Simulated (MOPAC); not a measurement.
**AM1 (COSMO acetonitrile) run of doublet SiAsH5O+**

Wanted: a geometry optimisation of doublet SiAsH5O+. 

Program for the calculation: MOPAC 23.2.5.

7 further runs of the same task are left out: 2 that didn't finish, 5 set aside as unsound or not needed.

### 1 Starting point

The species is SiAsH5O+ (8 atoms), meant as a doublet with charge +1. SMILES of the parent species: `O[SiH2][AsH2]`. Geometry: a GFN2-xTB relaxation, a rough one for these elements and not checked as a minimum. This is one conformer, not always the lowest. That shape belongs to the parent species and isn't relaxed for this state. The run starts from this shape.

Bond lengths: O1–Si2 1.633 Å, Si2–As3 2.312 Å, O1–H4 0.953 Å, Si2–H5 1.472 Å, Si2–H6 1.473 Å, As3–H7 1.505 Å, As3–H8 1.502 Å. Angles: O1–Si2–As3 100.5°, O1–Si2–H5 109.0°, O1–Si2–H6 109.3°, As3–Si2–H5 118.3°, As3–Si2–H6 113.8°, Si2–O1–H4 121.4°, Si2–As3–H7 92.1°, Si2–As3–H8 92.9°, H5–Si2–H6 105.7°, H7–As3–H8 89.0°.

### 2 A geometry optimisation at AM1 (COSMO acetonitrile)

mol.xyz reads:

```xyz
8
optimise of AsH5OSi
O     -1.695490     0.234100    -0.226020
Si    -0.088550     0.524000    -0.221690
As     0.627760    -1.086560     1.274130
H     -2.293220     0.760660    -0.749500
H      0.411890     0.462820    -1.604390
H      0.156450     1.904430     0.229110
H      2.067710    -0.684600     1.103190
H      0.813460    -2.114860     0.195170
```

mol.mop reads:

```
RHF OPEN(1,1) EPS=35.7 GNORM=0.05 CHARGE=1 CYCLES=200 DOUBLET AM1 AUX(PRECISION=6) THREADS=1
optimise of AsH5OSi

O  -1.69549 1  0.23410 1 -0.22602 1
Si -0.08855 1  0.52400 1 -0.22169 1
As  0.62776 1 -1.08656 1  1.27413 1
H  -2.29322 1  0.76066 1 -0.74950 1
H   0.41189 1  0.46282 1 -1.60439 1
H   0.15645 1  1.90443 1  0.22911 1
H   2.06771 1 -0.68460 1  1.10319 1
H   0.81346 1 -2.11486 1  0.19517 1
```

Launch:

```sh
$ obabel mol.xyz -omop -xk "RHF OPEN(1,1) EPS=35.7 GNORM=0.05 CHARGE=1 CYCLES=200 DOUBLET AM1 AUX(PRECISION=6) THREADS=1" -O mol.mop
$ mopac mol.mop
```

mol.out:

```text
MOPAC v23.2.5
AM1 CALCULATION RESULTS

 *  AM1        - The AM1 Hamiltonian to be used
 *  DOUBLET    - SPIN STATE DEFINED AS A DOUBLET
 *  RHF        - RESTRICTED HARTREE-FOCK CALCULATION
 *
 *
 *
 *                 CHARGE ON SYSTEM = +1
 *
 *
 *
 *  OPEN(M,N)  - THERE ARE 1 ELECTRONS IN 1 LEVELS
 *  EPS=35.7   - USE COSMO IMPLICIT SOLVATION MODEL
 *  THREADS=1  - MULTI-THREADING NOT USED
 *  CYCLES=    - DO A MAXIMUM OF 200 STEPS
 *  GNORM      - EXIT WHEN GRADIENT NORM DROPS BELOW 0.050
 *  AUX        - OUTPUT AUXILIARY INFORMATION
RHF OPEN(1,1) EPS=35.7 GNORM=0.05 CHARGE=1 CYCLES=200 DOUBLET AM1 AUX(PRECISION=6) THREADS=1
 optimise of AsH5OSi

   ATOM   CHEMICAL          X               Y               Z
  NUMBER   SYMBOL      (ANGSTROMS)     (ANGSTROMS)     (ANGSTROMS)

     1       O         -1.69549000  *   0.23410000  *  -0.22602000  *
     2      Si         -0.08855000  *   0.52400000  *  -0.22169000  *
     3      As          0.62776000  *  -1.08656000  *   1.27413000  *
     4       H         -2.29322000  *   0.76066000  *  -0.74950000  *
     5       H          0.41189000  *   0.46282000  *  -1.60439000  *
     6       H          0.15645000  *   1.90443000  *   0.22911000  *
     7       H          2.06771000  *  -0.68460000  *   1.10319000  *
     8       H          0.81346000  *  -2.11486000  *   0.19517000  *

          CARTESIAN COORDINATES

    NO.       ATOM           X           Y           Z

     1         O         -1.6955      0.2341     -0.2260
     2        Si         -0.0885      0.5240     -0.2217
     3        As          0.6278     -1.0866      1.2741
     4         H         -2.2932      0.7607     -0.7495
     5         H          0.4119      0.4628     -1.6044
     6         H          0.1565      1.9044      0.2291
     7         H          2.0677     -0.6846      1.1032
     8         H          0.8135     -2.1149      0.1952

           Empirical Formula: H5 O Si As  =     8 atoms

      MOLECULAR POINT GROUP   :   C1

 DOUBLET STATE CALCULATION

      THERE ARE    9 DOUBLY FILLED LEVELS

      RHF CALCULATION, NO. OF DOUBLY OCCUPIED LEVELS = 9

                       NO. OF SINGLY OCCUPIED LEVELS =    1

          Geometry optimization using EF

          DIAGONAL MATRIX USED AS START HESSIAN

 CYCLE:     1 TIME:   0.031 TIME LEFT:  2.00D  GRAD.:   157.393 HEAT:  125.2259
 CYCLE:     2 TIME:   0.016 TIME LEFT:  2.00D  GRAD.:    97.932 HEAT:  112.7583
 CYCLE:     3 TIME:   0.008 TIME LEFT:  2.00D  GRAD.:    85.244 HEAT:  108.3913
 CYCLE:     4 TIME:   0.031 TIME LEFT:  2.00D  GRAD.:    48.218 HEAT:  106.2685
 CYCLE:     5 TIME:   0.016 TIME LEFT:  2.00D  GRAD.:    53.915 HEAT:  105.5239
 CYCLE:     6 TIME:   0.016 TIME LEFT:  2.00D  GRAD.:    32.660 HEAT:  103.8110
 CYCLE:     7 TIME:   0.016 TIME LEFT:  2.00D  GRAD.:    27.885 HEAT:  101.8509
 CYCLE:     8 TIME:   0.016 TIME LEFT:  2.00D  GRAD.:    25.598 HEAT:  99.84424
 CYCLE:     9 TIME:   0.016 TIME LEFT:  2.00D  GRAD.:    44.053 HEAT:  98.20449
 CYCLE:    10 TIME:   0.008 TIME LEFT:  2.00D  GRAD.:    18.784 HEAT:  97.00127
 CYCLE:    11 TIME:   0.016 TIME LEFT:  2.00D  GRAD.:    14.565 HEAT:  96.61036
 CYCLE:    12 TIME:   0.016 TIME LEFT:  2.00D  GRAD.:    11.111 HEAT:  95.46388
 CYCLE:    13 TIME:   0.031 TIME LEFT:  2.00D  GRAD.:     9.061 HEAT:  95.19294
 CYCLE:    14 TIME:   0.016 TIME LEFT:  2.00D  GRAD.:     6.029 HEAT:  94.71064
 CYCLE:    15 TIME:   0.016 TIME LEFT:  2.00D  GRAD.:     5.800 HEAT:  94.13381
 CYCLE:    16 TIME:   0.070 TIME LEFT:  2.00D  GRAD.:     5.105 HEAT:  94.13109
 CYCLE:    17 TIME:   0.039 TIME LEFT:  2.00D  GRAD.:     4.887 HEAT:  94.12862

     TRUST RADIUS NOW LESS THAN  0.00010 OPTIMIZATION TERMINATING
      THE GEOMETRY MAY NOT BE COMPLETELY OPTIMIZED
      (TO CONTINUE, ADD 'LET DDMIN=0.0' TO THE KEYWORD LINE)

 -------------------------------------------------------------------------------
 RHF OPEN(1,1) EPS=35.7 GNORM=0.05 CHARGE=1 CYCLES=200 DOUBLET AM1 AUX(PRECISION=6) THREADS=1
 optimise of AsH5OSi

     GEOMETRY OPTIMISED USING EIGENVECTOR FOLLOWING (EF).
     SCF FIELD WAS ACHIEVED

                              AM1 CALCULATION

          FINAL HEAT OF FORMATION =         94.12859 KCAL/MOL =     393.83402 KJ/MOL
          VAN DER WAALS AREA      =        120.80 SQUARE ANGSTROMS

          DIELECTRIC ENERGY       =         -2.68953 EV
          COSMO AREA              =        120.80 SQUARE ANGSTROMS
          COSMO VOLUME            =        109.36 CUBIC ANGSTROMS

          GRADIENT NORM           =          4.88680          =       1.72775 PER ATOM
  TO REDUCE GNORM FURTHER, TRY ADDING KEYWORD 'NOANCI' AND RE-RUN THE JOB
          IONIZATION POTENTIAL    =          9.429359 EV          STATE:   1 DOUBLET A
          HOMO (SOMO) LUMO (EV)   =      -11.930 ( -6.363) -1.715
          NO. OF FILLED LEVELS    =          9
          AND NO. OF OPEN LEVELS  =          1
          MOLECULAR WEIGHT        =        124.0460         POINT GROUP:  C1

          MOLECULAR DIMENSIONS (Angstroms)

            Atom       Atom       Distance
            H     7    H     4     5.51481
            H     8    H     6     4.04150
           As     3    H     5     2.34070

          SCF CALCULATIONS        =         30

          WALL-CLOCK TIME         =      0.414 SECONDS
          COMPUTATION TIME        =      0.383 SECONDS

       FINAL  POINT  AND  DERIVATIVES

   PARAMETER     ATOM    TYPE            VALUE        GRADIENT
      1          1  O    CARTESIAN X    -1.835664      0.943628  KCAL/ANGSTROM
      2          1  O    CARTESIAN Y     0.290918     -1.666069  KCAL/ANGSTROM
      3          1  O    CARTESIAN Z    -0.250484      0.785865  KCAL/ANGSTROM
      4          2 Si    CARTESIAN X    -0.188138      0.988499  KCAL/ANGSTROM
      5          2 Si    CARTESIAN Y     0.754391      1.183068  KCAL/ANGSTROM
      6          2 Si    CARTESIAN Z    -0.353129     -1.010988  KCAL/ANGSTROM
      7          3 As    CARTESIAN X     0.723313     -0.883411  KCAL/ANGSTROM
      8          3 As    CARTESIAN Y    -1.133787      1.265409  KCAL/ANGSTROM
      9          3 As    CARTESIAN Z     1.231107     -0.980972  KCAL/ANGSTROM
     10          4  H    CARTESIAN X    -2.539773     -1.945504  KCAL/ANGSTROM
     11          4  H    CARTESIAN Y     0.635162     -0.402068  KCAL/ANGSTROM
     12          4  H    CARTESIAN Z    -0.796178      0.070843  KCAL/ANGSTROM
     13          5  H    CARTESIAN X     0.605687      0.135987  KCAL/ANGSTROM
     14          5  H    CARTESIAN Y     0.230088     -0.616395  KCAL/ANGSTROM
     15          5  H    CARTESIAN Z    -1.438747      0.440973  KCAL/ANGSTROM
     16          6  H    CARTESIAN X     0.320819      1.946535  KCAL/ANGSTROM
     17          6  H    CARTESIAN Y     1.880409     -0.641147  KCAL/ANGSTROM
     18          6  H    CARTESIAN Z     0.384090      0.941116  KCAL/ANGSTROM
     19          7  H    CARTESIAN X     2.182929     -1.443333  KCAL/ANGSTROM
     20          7  H    CARTESIAN Y    -0.943823     -0.062537  KCAL/ANGSTROM
     21          7  H    CARTESIAN Z     1.573646     -0.403336  KCAL/ANGSTROM
     22          8  H    CARTESIAN X     0.846981      0.257626  KCAL/ANGSTROM
     23          8  H    CARTESIAN Y    -2.508761      0.939787  KCAL/ANGSTROM
     24          8  H    CARTESIAN Z     0.613006      0.156553  KCAL/ANGSTROM

   ATOM   CHEMICAL          X               Y               Z
  NUMBER   SYMBOL      (ANGSTROMS)     (ANGSTROMS)     (ANGSTROMS)

     1       O         -1.83566437  *   0.29091767  *  -0.25048404  *
     2      Si         -0.18813759  *   0.75439105  *  -0.35312913  *
     3      As          0.72331301  *  -1.13378707  *   1.23110724  *
     4       H         -2.53977341  *   0.63516173  *  -0.79617754  *
     5       H          0.60568653  *   0.23008776  *  -1.43874726  *
     6       H          0.32081853  *   1.88040912  *   0.38409022  *
     7       H          2.18292934  *  -0.94382298  *   1.57364615  *
     8       H          0.84698081  *  -2.50876054  *   0.61300574  *

                             CARTESIAN COORDINATES

   1    O       -1.835664365     0.290917671    -0.250484041
   2   Si       -0.188137593     0.754391052    -0.353129126
   3   As        0.723313013    -1.133787067     1.231107242
   4    H       -2.539773408     0.635161727    -0.796177537
   5    H        0.605686535     0.230087755    -1.438747258
   6    H        0.320818525     1.880409117     0.384090217
   7    H        2.182929344    -0.943822983     1.573646147
   8    H        0.846980807    -2.508760544     0.613005744

           Empirical Formula: H5 O Si As  =     8 atoms

      MOLECULAR POINT GROUP   :   C1

                  EIGENVALUES
 -36.47184 -19.91644 -18.97603 -15.98040 -14.98617 -14.14168 -13.24906 -12.17149
 -11.93016  -6.36274  -1.71465   0.49132   0.74243   0.93817   1.12848   1.38732
   5.63458

              NET ATOMIC CHARGES AND DIPOLE CONTRIBUTIONS

  ATOM NO.   TYPE          CHARGE      No. of ELECS.   s-Pop       p-Pop
    1          O          -0.642766        6.6428     1.83183     4.81093
    2         Si           1.122975        2.8770     0.86017     2.01685
    3         As           0.618137        4.3819     1.79717     2.58469
    4          H           0.307051        0.6929     0.69295
    5          H          -0.169061        1.1691     1.16906
    6          H          -0.174287        1.1743     1.17429
    7          H          -0.032084        1.0321     1.03208
    8          H          -0.029964        1.0300     1.02996
 DIPOLE           X         Y         Z       TOTAL
 POINT-CHG.     1.024     1.803    -1.180     2.386
 HYBRID         0.610    -0.744    -0.761     1.227
 SUM            1.633     1.059    -1.941     2.749

          ATOMIC ORBITAL ELECTRON POPULATIONS

     Atom    s        px        py        pz
    1  O   1.83183   1.34573   1.75950   1.70570
    2 Si   0.86017   0.60654   0.70329   0.70702
    3 As   1.79717   0.98130   0.98031   0.62307
    4  H   0.69295
    5  H   1.16906
    6  H   1.17429
    7  H   1.03208
    8  H   1.02996

 *                    *
 * JOB ENDED NORMALLY *
 *                    *

 TOTAL JOB TIME:             0.42 SECONDS

 == MOPAC DONE ==
```

Wall time 0.44 s (1 thread of Arm Neoverse N1, shared host).

The path in brief:

```
step  energy from the first frame kept (eV)  largest force (eV/Å)
   0                                 0.0000                4.9258
   1                                -0.5406                2.8048
   2                                -0.7300                2.4676
   3                                -0.8221                1.4741
   4                                -0.8544                1.5087
   5                                -0.9286                0.8136
   6                                -1.0136                0.6133
   7                                -1.1007                0.6617
   8                                -1.1718                1.0607
   9                                -1.2239                0.4499
  10                                -1.2409                0.3223
  11                                -1.2906                0.2623
  12                                -1.3024                0.1964
  13                                -1.3233                0.1495
  14                                -1.3483                0.1289
  15                                -1.3484                0.0998
  16                                -1.3485                0.0978
```

After the run. Bond lengths: O1–Si2 1.715 Å, Si2–As3 2.628 Å, O1–H4 0.955 Å, Si2–H5 1.443 Å, Si2–H6 1.439 Å, As3–H7 1.511 Å, As3–H8 1.513 Å. Angles: O1–Si2–As3 95.9°, O1–Si2–H5 118.4°, O1–Si2–H6 121.4°, As3–Si2–H5 90.1°, As3–Si2–H6 97.5°, Si2–O1–H4 125.2°, Si2–As3–H7 112.4°, Si2–As3–H8 115.8°, H5–Si2–H6 118.4°, H7–As3–H8 97.3°.

### 3 Results

At AM1 (COSMO acetonitrile):

| quantity | value |
| --- | --- |
| heat of formation | 94.1 kcal/mol |

What this shows: At the final geometry: Bond lengths: O1–Si2 1.715 Å, Si2–As3 2.628 Å, O1–H4 0.955 Å, Si2–H5 1.443 Å, Si2–H6 1.439 Å, As3–H7 1.511 Å, As3–H8 1.513 Å. Angles: O1–Si2–As3 95.9°, O1–Si2–H5 118.4°, O1–Si2–H6 121.4°, As3–Si2–H5 90.1°, As3–Si2–H6 97.5°, Si2–O1–H4 125.2°, Si2–As3–H7 112.4°, Si2–As3–H8 115.8°, H5–Si2–H6 118.4°, H7–As3–H8 97.3°. The optimisation stopped short of its gradient threshold. The optimisation took 16 steps and changed the energy by -1.349 eV.
